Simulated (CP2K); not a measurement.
**C4H7B (SMILES C#CBCC): a chain of runs**

Aim: a geometry optimisation (PM6), then vibrational wavenumbers of C4H7B. 

The results are computed with CP2K 2026.2.

3 further runs of the same task are left out: 3 set aside as unsound or not needed.

## 1. The molecule

C4H7B: 12 atoms, total charge 0, spin state singlet. SMILES: `C#CBCC`. Geometry: relaxed at GFN2-xTB. This is one conformer, not always the lowest. The run starts from this shape.

Bond lengths: C1–C2 1.206 Å, C2–B3 1.503 Å, B3–C4 1.578 Å, C4–C5 1.529 Å, C1–H6 1.052 Å, B3–H7 1.172 Å, C4–H8 1.096 Å, C4–H9 1.095 Å, C5–H10 1.088 Å, C5–H11 1.089 Å, C5–H12 1.088 Å. Some angles: C1–C2–B3 179.5°, C2–B3–C4 118.7°, B3–C4–C5 116.2°, C2–C1–H6 179.9°, C2–B3–H7 119.3°, C4–B3–H7 122.0°, B3–C4–H8 108.1°, B3–C4–H9 109.6°, C5–C4–H8 108.8°, C5–C4–H9 109.0°.

## 2. A geometry optimisation at PM6 (run 1)

File job.inp:

```
&FORCE_EVAL
    METHOD QUICKSTEP
    &DFT
        CHARGE 0
        MULTIPLICITY 1
        &QS
            METHOD PM6
            EPS_DEFAULT 1.0E-10
            &SE
                &COULOMB
                    CUTOFF [angstrom] 50
                    RC_RANGE [angstrom] 0
                &END COULOMB
                &EXCHANGE
                    CUTOFF [angstrom] 50
                    RC_RANGE [angstrom] 0
                &END EXCHANGE
            &END SE
        &END QS
        ! cluster boundary conditions
        &POISSON
            PERIODIC NONE
            POISSON_SOLVER ANALYTIC
        &END POISSON
        &SCF
            SCF_GUESS ATOMIC
            EPS_SCF 1.0E-07
            MAX_SCF 150
            ADDED_MOS 2
            &DIAGONALIZATION
                ALGORITHM STANDARD
            &END DIAGONALIZATION
            &MIXING
                METHOD DIRECT_P_MIXING
                ALPHA 0.4
            &END MIXING
        &END SCF
        &PRINT
            &MOMENTS
                PERIODIC F
                REFERENCE COM
                MAX_MOMENT 1
            &END MOMENTS
            &MULLIKEN OFF
            &END MULLIKEN
            &HIRSHFELD OFF
            &END HIRSHFELD
        &END PRINT
    &END DFT
    &SUBSYS
        &CELL
            ABC [angstrom] 14.9 10 10.9
            PERIODIC NONE
        &END CELL
        &COORD
            C     -3.174310    -0.067240    -0.248870
            C     -2.033790     0.053430     0.125600
            B     -0.613390     0.190690     0.598180
            C      0.555030    -0.070610    -0.430110
            C      1.974350    -0.024430     0.136580
            H     -4.168980    -0.170480    -0.575990
            H     -0.406020     0.494000     1.711480
            H      0.472260     0.668790    -1.234950
            H      0.400260    -1.034860    -0.925260
            H      2.176200     0.944900     0.587150
            H      2.713220    -0.197070    -0.644950
            H      2.105180    -0.787130     0.901150
        &END COORD
        &TOPOLOGY
            &CENTER_COORDINATES
            &END CENTER_COORDINATES
        &END TOPOLOGY
    &END SUBSYS
&END FORCE_EVAL
! ionic moves
&MOTION
    &GEO_OPT
        OPTIMIZER BFGS
        MAX_ITER 100
        MAX_FORCE 1.0E-04
        RMS_FORCE 6.7E-05
    &END GEO_OPT
    &PRINT
        &TRAJECTORY
            &EACH
                GEO_OPT 1
            &END EACH
        &END TRAJECTORY
        &FORCES ON
            &EACH
                GEO_OPT 1
            &END EACH
        &END FORCES
        &RESTART OFF
        &END RESTART
        &RESTART_HISTORY OFF
        &END RESTART_HISTORY
    &END PRINT
&END MOTION
&GLOBAL
    PROJECT job
    RUN_TYPE GEO_OPT
    PRINT_LEVEL LOW
&END GLOBAL
```

Started as:

```
$ OMP_NUM_THREADS=1 cp2k.psmp job.inp > job.out
```

Output:

```text
CP2K| version string:                                       CP2K version 2026.2
[...]
 GLOBAL| Method name                                                        CP2K
[...]
 GLOBAL| Run type                                                        GEO_OPT
[...]
                             - Atoms:                                         12
[...]
                             - Spherical basis functions:                     27
[...]
 Number of electrons:                                                         26
[...]
     1 P_Mix/Diag. 0.40E+00    0.0     0.94785202       -15.6732391320 -1.57E+01
[...]
  *** SCF run converged in    17 steps ***
[...]
 ENERGY| Total FORCE_EVAL ( QS ) energy [hartree]            -23.476658675354770
[...]
 OPT| Step number                                                              0
[...]
 OPT| Total energy [hartree]                                      -23.4766586754
[...]
 OPT| Step number                                                             14
[...]
 OPT| Total energy [hartree]                                      -23.4783059872
[...]
 OPT| Step number                                                             15
[...]
 OPT| Total energy [hartree]                                      -23.4783061832
[...]
 ***                    GEOMETRY OPTIMIZATION COMPLETED                      ***
[...]
     8 DIIS/Diag.  0.86E-07    0.0     0.00000005       -23.4783061832 -4.05E-13
  *** SCF run converged in     8 steps ***
  Core-core repulsion energy [eV]:                           1658.17095807963983
  Core Hamiltonian energy [eV]:                             -1003.12227398984817
  Two-electron integral energy [eV]:                        -2587.85177188537227
  Electronic energy [eV]:                                   -2297.04815993253442
  Total energy [eV]:                                         -638.87720185289470
  Atomic reference energy [eV]:                               640.41367788491732
  Heat of formation [kcal/mol]:                                35.43198183629255
[...]
 SE_DIPOLE| Moment [Debye]         -0.46238565       0.04355055       0.29927310
 SE_DIPOLE| Derivative [a.u.]       0.00000000       0.00000000       0.00000000
 ENERGY| Total FORCE_EVAL ( QS ) energy [hartree]            -23.478306183202953
[...]
```

Wall time 0.97 s (1 thread of Arm Neoverse N1, shared host); peak memory 0.14 GiB.

The path in brief:

```tsv
step	energy from the first frame kept (eV)	largest force (eV/Å)
1	0.0000	0.4368
2	-0.0081	0.1088
3	-0.0101	0.0708
4	-0.0108	0.0805
5	-0.0117	0.0629
6	-0.0122	0.0541
7	-0.0125	0.0260
8	-0.0126	0.0149
9	-0.0126	0.0114
10	-0.0127	0.0132
11	-0.0127	0.0224
12	-0.0129	0.0292
13	-0.0129	0.0194
14	-0.0130	0.0054
15	-0.0130	0.0025
16	-0.0130	0.0025
```

After the run. Bond lengths: C1–C2 1.207 Å, C2–B3 1.514 Å, B3–C4 1.567 Å, C4–C5 1.514 Å, C1–H6 1.034 Å, B3–H7 1.184 Å, C4–H8 1.107 Å, C4–H9 1.106 Å, C5–H10 1.097 Å, C5–H11 1.097 Å, C5–H12 1.097 Å. Some angles: C1–C2–B3 178.9°, C2–B3–C4 118.1°, B3–C4–C5 112.2°, C2–C1–H6 179.9°, C2–B3–H7 118.4°, C4–B3–H7 123.5°, B3–C4–H8 107.1°, B3–C4–H9 108.4°, C5–C4–H8 111.7°, C5–C4–H9 111.7°.

## 3. The harmonic vibrations at PM6 (run 2)

File mol.inp:

```
&GLOBAL
   PROJECT mol
   RUN_TYPE VIBRATIONAL_ANALYSIS
   PRINT_LEVEL LOW
&END

&FORCE_EVAL
   METHOD Quickstep
   &DFT
      CHARGE 0
      MULTIPLICITY 1
      &QS
         METHOD PM6
         EPS_DEFAULT 1.0E-10
         &SE
            &COULOMB
               CUTOFF [angstrom] 50
               RC_RANGE [angstrom] 0
            &END
            &EXCHANGE
               CUTOFF [angstrom] 50
               RC_RANGE [angstrom] 0
            &END
         &END
      &END
      &POISSON
         PERIODIC NONE
         POISSON_SOLVER ANALYTIC
      &END
      # SCF settings
      &SCF
         SCF_GUESS ATOMIC
         EPS_SCF 1.0E-08
         MAX_SCF 150
         ADDED_MOS 2
         &DIAGONALIZATION
            ALGORITHM STANDARD
         &END
         &MIXING
            METHOD DIRECT_P_MIXING
            ALPHA 0.4
         &END
      &END
      # extra output
      &PRINT
         &MOMENTS
            PERIODIC F
            REFERENCE COM
            MAX_MOMENT 1
         &END
         &MULLIKEN OFF
         &END
         &HIRSHFELD OFF
         &END
      &END
   &END
   &SUBSYS
      &CELL
         ABC [angstrom] 14.9 10 11
         PERIODIC NONE
      &END
      &COORD
         C      5.017274     4.986154     4.975506
         C      6.168319     5.090921     5.321933
         B      7.604396     5.221651     5.783365
         C      8.741257     4.963578     4.736288
         C     10.118956     5.028643     5.361582
         H      4.030222     4.896503     4.680252
         H      7.808886     5.516335     6.911324
         H      8.620534     5.714680     3.931846
         H      8.556515     3.985500     4.254756
         H     10.312411     6.004725     5.823792
         H     10.908132     4.861996     4.617371
         H     10.247667     4.269063     6.142819
      &END
      &TOPOLOGY
         &CENTER_COORDINATES
         &END
      &END
   &END
&END

# normal modes by finite differences
&VIBRATIONAL_ANALYSIS
   DX 0.01
   INTENSITIES T
   NPROC_REP 1
   # extra output
   &PRINT
      &PROGRAM_RUN_INFO ON
      &END
   &END
&END
```

Started as:

```
$ OMP_NUM_THREADS=1 cp2k.psmp -i mol.inp -o mol.out
```

Output:

```text
CP2K| version string:                                       CP2K version 2026.2
[...]
 GLOBAL| Method name                                                        CP2K
[...]
 GLOBAL| Run type                                           VIBRATIONAL_ANALYSIS
[...]
                             - Atoms:                                         12
[...]
                             - Spherical basis functions:                     27
[...]
  Dipole moment [Debye]
    X=    0.00001866 Y=    0.00025491 Z=   -0.00972740     Total=     0.00973075
 VIB|
[...]
 VIB|Frequency (cm^-1)  4.2783106786E+01    1.3697714408E+02    1.4654966782E+02
 VIB|IR int (KM/Mole)   3.9195572995E-01    8.1250203658E-03    6.2456283109E-01
[...]
 VIB|Frequency (cm^-1)  2.6920113782E+03    2.6983082067E+03    2.7282670230E+03
 VIB|IR int (KM/Mole)   2.8331219386E+01    7.3472932024E+01    6.2455591957E+01
[...]
 VIB|Frequency (cm^-1)  2.7876115882E+03    2.8834146646E+03    2.9187487162E+03
 VIB|IR int (KM/Mole)   2.0985558517E+01    1.4087562302E+02    2.2929543260E-01
[...]
```

Wall time 4.2 s (1 thread of Arm Neoverse N1, shared host); peak memory 0.14 GiB.

## 4. What came out

```
                               quantity          value
    run 1, PM6: total energy at the end   -23.47831 Eh
              run 1, PM6: dipole moment         0.55 D
          run 1, PM6: heat of formation  35.4 kcal/mol
 run 2, PM6: lowest harmonic wavenumber        43 cm⁻¹
run 2, PM6: highest harmonic wavenumber      2919 cm⁻¹
          run 2, PM6: zero-point energy   239.0 kJ/mol
```

**Reading.** The optimisation (run 1, PM6) took 15 steps. All 30 modes (run 2, PM6) are real, so the shape is a minimum at this level.
